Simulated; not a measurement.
# YZrSn: a short molecular-dynamics run

What does YZrSn do over 40 steps of 1 fs at constant energy, with velocities drawn for 100 K? The cell is a slab of 6 atoms, taken as it stands, without a relaxation.

All numbers below are computed with an electronic-structure code (DFT PBE+U, plane waves, PAW, scalar-relativistic, no spin polarisation).

## Step 1: The starting structure

The cell holds 6 atoms (Sn2Y2Zr2): a = 4.267 Å, b = 4.347 Å, c = 17.604 Å, α = 90.00°, β = 90.00°, γ = 89.02°.

Structure file:

```cif
data_structure
_symmetry_space_group_name_H-M 'P 1'
_symmetry_Int_Tables_number 1
_cell_length_a 4.2673
_cell_length_b 4.3473
_cell_length_c 17.6040
_cell_angle_alpha 90.000
_cell_angle_beta 90.000
_cell_angle_gamma 89.023
_cell_volume 326.52
loop_
_atom_site_label
_atom_site_type_symbol
_atom_site_fract_x
_atom_site_fract_y
_atom_site_fract_z
_atom_site_occupancy
Y1 Y 0.25387 0.22738 0.35616 1
Y2 Y 0.74046 0.72645 0.21634 1
Sn1 Sn 0.25370 0.22356 0.17674 1
Sn2 Sn 0.76377 0.73490 0.38947 1
Zr1 Zr 0.76580 0.22364 0.05214 1
Zr2 Zr 0.26232 0.75061 0.05731 1
```

## Step 2: The run

Input file input.yaml:

```yaml
crystal:
  lattice:
    - [4.267252, 0.0, 0.0]
    - [0.074115, 4.346655, 0.0]
    - [0.0, 0.0, 17.604004]
  atoms:
    - { symbol: "Y", position: [0.253873, 0.227378, 0.356158] }
    - { symbol: "Y", position: [0.740459, 0.726445, 0.216341] }
    - { symbol: Sn, position: [0.253698, 0.223561, 0.176739] }
    - { symbol: Sn, position: [0.763773, 0.734904, 0.389467] }
    - { symbol: Zr, position: [0.765798, 0.223637, 0.052141] }
    - { symbol: Zr, position: [0.262318, 0.750607, 0.05731] }
kpoints:
  mp_grid: { grid: [3, 2, 1] }
magnetization:
  spin_polarized: false
scf:
  occupations: { method: fermi_dirac, width: 0.1 }
hamiltonian:
  pseudopotentials: { kind: paw }
  xc: pbe
  hubbard: { sites: [{ species: Zr, l: d, u_eff: 4.0 }], double_counting: fll }
basis:
  ecutwfc: 420
md:
  timestep: 1.0
  n_steps: 40
  ensemble: nve
  temperature: 100.0
  initial_velocities: maxwell_boltzmann
  seed: 360661
```

The run is started by

```bash
$ dft run input.yaml --threads 2 --pin off --max-ram 2560MiB --backend cpu --events-out ev --progress --plain --runs-dir out
```

Standard output, shortened:

```text
Warning: md: disabling space-group detection — thermal motion breaks the input geometry's symmetry, so no spatial operation reduces the k-mesh or symmetrises the density; time reversal is kept, so that k and −k are solved as one point where they differ and the mesh holds both, and exact [...]
Warning: RAYON_NUM_THREADS=2 ignored (pool sized by the plan → 2); use --threads N
Y: projections on atomic orbitals take those of the free atom [Ar 3d10] 4s2 4p6 4d1 5s2, of charge +0.00 (hamiltonian.pseudopotentials.projection_atoms); the dataset's partial waves leave at most 3.7e-6 of an orbital's norm unspanned inside its sphere
Sn: projections on atomic orbitals take those of the free atom [Kr] 4d10 5s2 5p2, of charge +0.00 (hamiltonian.pseudopotentials.projection_atoms); the dataset's partial waves leave at most 5.0e-6 of an orbital's norm unspanned inside its sphere
Zr: projections on atomic orbitals take those of the free atom [Ar 3d10] 4s2 4p6 4d2 5s2, of charge +0.00 (hamiltonian.pseudopotentials.projection_atoms); the dataset's partial waves leave at most 4.4e-6 of an orbital's norm unspanned inside its sphere
[...]
Pseudopotentials: kind: paw
Pseudopotential: Y, paw, valence charge 11, recommended cutoff 420 eV (normal), Y.paw
Pseudopotential: Sn, paw, valence charge 14, recommended cutoff 420 eV (normal), Sn.paw
Pseudopotential: Zr, paw, valence charge 12, recommended cutoff 420 eV (normal), Zr.paw
Functional definition: PBE
[...]
Crystal: 6 atoms, lattice volume = 326.524 Å³
Basis set: ecut = 420 eV, 6361 PW (Γ), exchange–correlation on 60×60×240 points (8 copies of the dense FFT grid, shifted against one another)
Bands: 45, of which v1, the nominal top of the filled ones, is band 37 counted from 1 (36 counted from 0)
Symmetry: 1 space group operations
k-points: 4 of 6 (time reversal used)
[...]
SCF iter   1: F=—  HF=-28107.137811 eV  |F-HF|=—  |Δ(HF+E_count)|=         —  Δρ=2.65e-2  dr2=2.09e1  ethr=3.10e-3  ⟨swp⟩=8.2  Hψ=796  notcnv=0
[...]
SCF iter  30: F=-28105.434335 eV  HF=-28105.434335 eV  |F-HF|=1.48e-8  |Δ(HF+E_count)|=   1.42e-7  Δρ=2.48e-6  dr2=3.00e-8  ethr=1.35e-10  ⟨swp⟩=2.5  Hψ=642  notcnv=0
[...]
md step     0: t =     0.00 fs  T =   100.0 K  F+E_penalty+E_count = -28105.43433497 eV  E_kin = 0.064630 eV  conserved = -28105.36970497 eV  (30 SCF iters)
[...]
```

## Step 3: More of the same log

The log, continued, shortened:

```text
[...]
SCF iter   1: F=—  HF=-28105.432655 eV  |F-HF|=—  |Δ(HF+E_count)|=         —  Δρ=9.13e-5  dr2=5.69e-5  ethr=6.66e-8  ⟨swp⟩=3.5  Hψ=972  notcnv=0
[...]
md step     1: t =     1.00 fs  T =    97.4 K  F+E_penalty+E_count = -28105.43264951 eV  E_kin = 0.062945 eV  conserved = -28105.36970450 eV  (7 SCF iters)
[...]
md step    11: t =    11.00 fs  T =    99.1 K  F+E_penalty+E_count = -28105.43378817 eV  E_kin = 0.064076 eV  conserved = -28105.36971205 eV  (6 SCF iters)
[...]
md step    21: t =    21.00 fs  T =   145.6 K  F+E_penalty+E_count = -28105.46385765 eV  E_kin = 0.094126 eV  conserved = -28105.36973169 eV  (6 SCF iters)
[...]
md step    31: t =    31.00 fs  T =   206.6 K  F+E_penalty+E_count = -28105.50327758 eV  E_kin = 0.133529 eV  conserved = -28105.36974858 eV  (5 SCF iters)
[...]
md step    39: t =    39.00 fs  T =   240.8 K  F+E_penalty+E_count = -28105.52536948 eV  E_kin = 0.155613 eV  conserved = -28105.36975637 eV  (3 SCF iters)
[...]
md step    40: t =    40.00 fs  T =   243.4 K  F+E_penalty+E_count = -28105.52708861 eV  E_kin = 0.157332 eV  conserved = -28105.36975707 eV  (7 SCF iters)
SCF converged after 7 iterations
Free energy (F): -28105.527089 eV
[...]
E sigma→0 (E₀):  -28105.466070 eV
Entropy (-TS):   -0.122037 eV (-20.340 meV/atom)
Fermi energy:    3.739974 eV
[...]
--- Forces (eV/Å), atoms counted from 1 ---
  atom   1  Y      0.10733485     0.33907909     0.24054809
  atom   2  Y      0.58034486    -0.33810424     0.24335623
  atom   3  Sn    -0.32310066     0.31560942     0.07041308
  atom   4  Sn    -0.11678117    -0.30318054    -0.03588029
  atom   5  Zr    -0.33374754    -0.16002290    -0.43494202
  atom   6  Zr     0.08596961     0.14662998    -0.08343818
[...]
Occupation matrices written to <dir>
--- MD trajectory: 40 steps, t = 0.0 → 40.0 fs ---
  final state: T = 243.4 K   F+E_penalty+E_count = -28105.52708861 eV   E_kin = 0.157332 eV
  conserved energy: peak-to-peak 5.257e-5 eV (8.762e-6 eV/atom) over 40.0 fs
```

Wall time 2.5 min (2 threads of Arm Neoverse N1, shared host); peak memory 0.64 GiB.

## Step 4: What the atoms did

One step in 2; energies are changes from step 0; msd is the mean square displacement from the start, the centre of mass held:

```
time (fs)  T (K)  potential energy change (meV/atom)  total energy change (meV/atom)  msd Zr (Å²)  msd Y (Å²)  msd Sn (Å²)
      0.0    100                                 0.0                            0.00        0.000       0.000        0.000
      2.0     95                                 0.5                            0.00        0.000       0.000        0.000
      4.0     93                                 0.8                            0.00        0.000       0.000        0.000
      6.0     92                                 0.9                            0.00        0.000       0.000        0.000
      8.0     93                                 0.7                            0.00        0.000       0.000        0.000
     10.0     97                                 0.4                            0.00        0.000       0.000        0.000
     12.0    102                                -0.2                            0.00        0.000       0.000        0.000
     14.0    109                                -1.0                            0.00        0.000       0.001        0.000
     16.0    118                                -2.0                            0.00        0.000       0.001        0.000
     18.0    128                                -3.1                            0.00        0.001       0.001        0.000
     20.0    140                                -4.3                            0.00        0.001       0.001        0.000
     22.0    152                                -5.6                            0.00        0.001       0.001        0.001
     24.0    164                                -6.9                           -0.01        0.002       0.002        0.001
     26.0    177                                -8.3                           -0.01        0.002       0.002        0.001
     28.0    189                                -9.6                           -0.01        0.002       0.002        0.001
     30.0    201                               -10.9                           -0.01        0.003       0.002        0.001
     32.0    212                               -12.1                           -0.01        0.004       0.003        0.001
     34.0    222                               -13.1                           -0.01        0.005       0.003        0.001
     36.0    231                               -14.1                           -0.01        0.005       0.003        0.001
     38.0    238                               -14.8                           -0.01        0.006       0.004        0.001
     40.0    243                               -15.5                           -0.01        0.007       0.004        0.001
```

time (fs), T (K) and a bar:
```
      0.0        100 ##
      2.0         95 #
      3.0         94 
      5.0         92 
      7.0         92 
      9.0         95 #
     10.0         97 #
     12.0        102 ##
     14.0        109 ###
     16.0        118 #####
     17.0        123 ######
     19.0        134 ########
     21.0        146 ###########
     23.0        158 #############
     24.0        164 ##############
     26.0        177 #################
     28.0        189 ###################
     30.0        201 ######################
     31.0        207 #######################
     33.0        217 #########################
     35.0        226 ###########################
     37.0        234 ############################
     38.0        238 #############################
     40.0        243 ##############################
```

## Step 5: Frames from the trajectory

Extended XYZ, with forces in eV/Å:

```xyz
6
Lattice="4.267 0.000 0.000 0.074 4.347 0.000 0.000 0.000 17.604" Properties=species:S:1:pos:R:3:forces:R:3 pbc="T T T" time_fs=5.0 T=92 dE=0.0052
Y     1.096    0.985    6.275    0.139    0.231    0.482
Y     3.208    3.165    3.803    0.463   -0.131    0.076
Sn    1.105    0.969    3.110   -0.199    0.465    0.190
Sn    3.310    3.198    6.859   -0.167   -0.219    0.058
Zr    3.291    0.970    0.920   -0.161    1.012   -0.532
Zr    1.175    3.261    1.005   -0.076   -1.358   -0.274
6
Lattice="4.267 0.000 0.000 0.074 4.347 0.000 0.000 0.000 17.604" Properties=species:S:1:pos:R:3:forces:R:3 pbc="T T T" time_fs=10.0 T=97 dE=0.0021
Y     1.093    0.982    6.281    0.138    0.278    0.454
Y     3.203    3.171    3.798    0.520   -0.194    0.118
Sn    1.110    0.968    3.109   -0.246    0.499    0.197
Sn    3.307    3.201    6.862   -0.166   -0.259    0.036
Zr    3.297    0.970    0.921   -0.207    0.970   -0.544
Zr    1.175    3.255    1.001   -0.040   -1.295   -0.261
6
Lattice="4.267 0.000 0.000 0.074 4.347 0.000 0.000 0.000 17.604" Properties=species:S:1:pos:R:3:forces:R:3 pbc="T T T" time_fs=15.0 T=114 dE=-0.0088
Y     1.089    0.980    6.288    0.136    0.315    0.424
Y     3.200    3.178    3.793    0.567   -0.247    0.155
Sn    1.114    0.967    3.108   -0.285    0.513    0.192
Sn    3.303    3.203    6.866   -0.163   -0.291    0.016
Zr    3.303    0.973    0.920   -0.248    0.877   -0.546
Zr    1.175    3.246    0.995   -0.008   -1.167   -0.241
6
Lattice="4.267 0.000 0.000 0.074 4.347 0.000 0.000 0.000 17.604" Properties=species:S:1:pos:R:3:forces:R:3 pbc="T T T" time_fs=20.0 T=140 dE=-0.0257
Y     1.086    0.978    6.297    0.132    0.343    0.391
Y     3.199    3.183    3.789    0.600   -0.290    0.187
Sn    1.118    0.967    3.107   -0.314    0.506    0.177
Sn    3.299    3.205    6.869   -0.158   -0.314   -0.001
Zr    3.308    0.978    0.918   -0.281    0.735   -0.541
Zr    1.174    3.234    0.989    0.020   -0.980   -0.214
6
Lattice="4.267 0.000 0.000 0.074 4.347 0.000 0.000 0.000 17.604" Properties=species:S:1:pos:R:3:forces:R:3 pbc="T T T" time_fs=25.0 T=171 dE=-0.0456
Y     1.084    0.978    6.306    0.128    0.360    0.356
Y     3.199    3.188    3.785    0.618   -0.321    0.211
Sn    1.121    0.969    3.107   -0.332    0.481    0.156
Sn    3.294    3.206    6.872   -0.150   -0.327   -0.014
Zr    3.312    0.985    0.915   -0.306    0.550   -0.526
Zr    1.174    3.219    0.983    0.043   -0.743   -0.183
6
Lattice="4.267 0.000 0.000 0.074 4.347 0.000 0.000 0.000 17.604" Properties=species:S:1:pos:R:3:forces:R:3 pbc="T T T" time_fs=30.0 T=201 dE=-0.0653
Y     1.082    0.978    6.317    0.122    0.365    0.319
Y     3.201    3.192    3.782    0.621   -0.339    0.229
Sn    1.124    0.971    3.108   -0.340    0.439    0.129
Sn    3.289    3.206    6.876   -0.141   -0.330   -0.024
Zr    3.315    0.993    0.910   -0.324    0.330   -0.504
Zr    1.174    3.203    0.976    0.062   -0.465   -0.149
6
Lattice="4.267 0.000 0.000 0.074 4.347 0.000 0.000 0.000 17.604" Properties=species:S:1:pos:R:3:forces:R:3 pbc="T T T" time_fs=35.0 T=226 dE=-0.0817
Y     1.080    0.980    6.328    0.115    0.358    0.280
Y     3.204    3.195    3.779    0.608   -0.345    0.239
Sn    1.126    0.975    3.108   -0.337    0.382    0.100
Sn    3.284    3.206    6.879   -0.130   -0.322   -0.032
Zr    3.318    1.003    0.904   -0.333    0.089   -0.473
Zr    1.174    3.185    0.969    0.076   -0.163   -0.116
6
Lattice="4.267 0.000 0.000 0.074 4.347 0.000 0.000 0.000 17.604" Properties=species:S:1:pos:R:3:forces:R:3 pbc="T T T" time_fs=40.0 T=243 dE=-0.0928
Y     1.078    0.982    6.340    0.107    0.339    0.241
Y     3.209    3.197    3.777    0.580   -0.338    0.243
Sn    1.127    0.979    3.109   -0.323    0.316    0.070
Sn    3.279    3.205    6.882   -0.117   -0.303   -0.036
Zr    3.319    1.012    0.897   -0.334   -0.160   -0.435
Zr    1.174    3.166    0.961    0.086    0.147   -0.083
```

## Step 6: Outcome

```
                             quantity                           value
                               length                40 steps of 1 fs
     temperature, first and last step                   100 and 243 K
             temperature, second half   mean 197 K, from 140 to 243 K
        potential energy, second half     -10 meV/atom from the start
   largest change of the total energy                   0.01 meV/atom
mean square displacement, second half  Zr 0.003, Y 0.002, Sn 0.001 Å²
```

What this shows: The temperature starts at 100 K and averages 197 K in the second half, where it still rises, from 140 to 243 K; the start was no minimum (force components up to 1.4 eV/Å), and the potential energy that it sheds (10 meV/atom) turns into motion. The total energy strays from its start by at most 0.01 meV/atom, under 0.1 % of the mean kinetic energy, so a step of 1 fs is short enough over this time. The farthest move is 0.11 Å, against a mean nearest distance of 3.0 Å at the start: no atom has changed site so far. Settings off the usual here: hamiltonian.hubbard, kpoints.mp_grid.grid; they were drawn at random, not all are sound, and the numbers needn't be the system's own. Averages from a run of 40 fs with 6 atoms are rough.
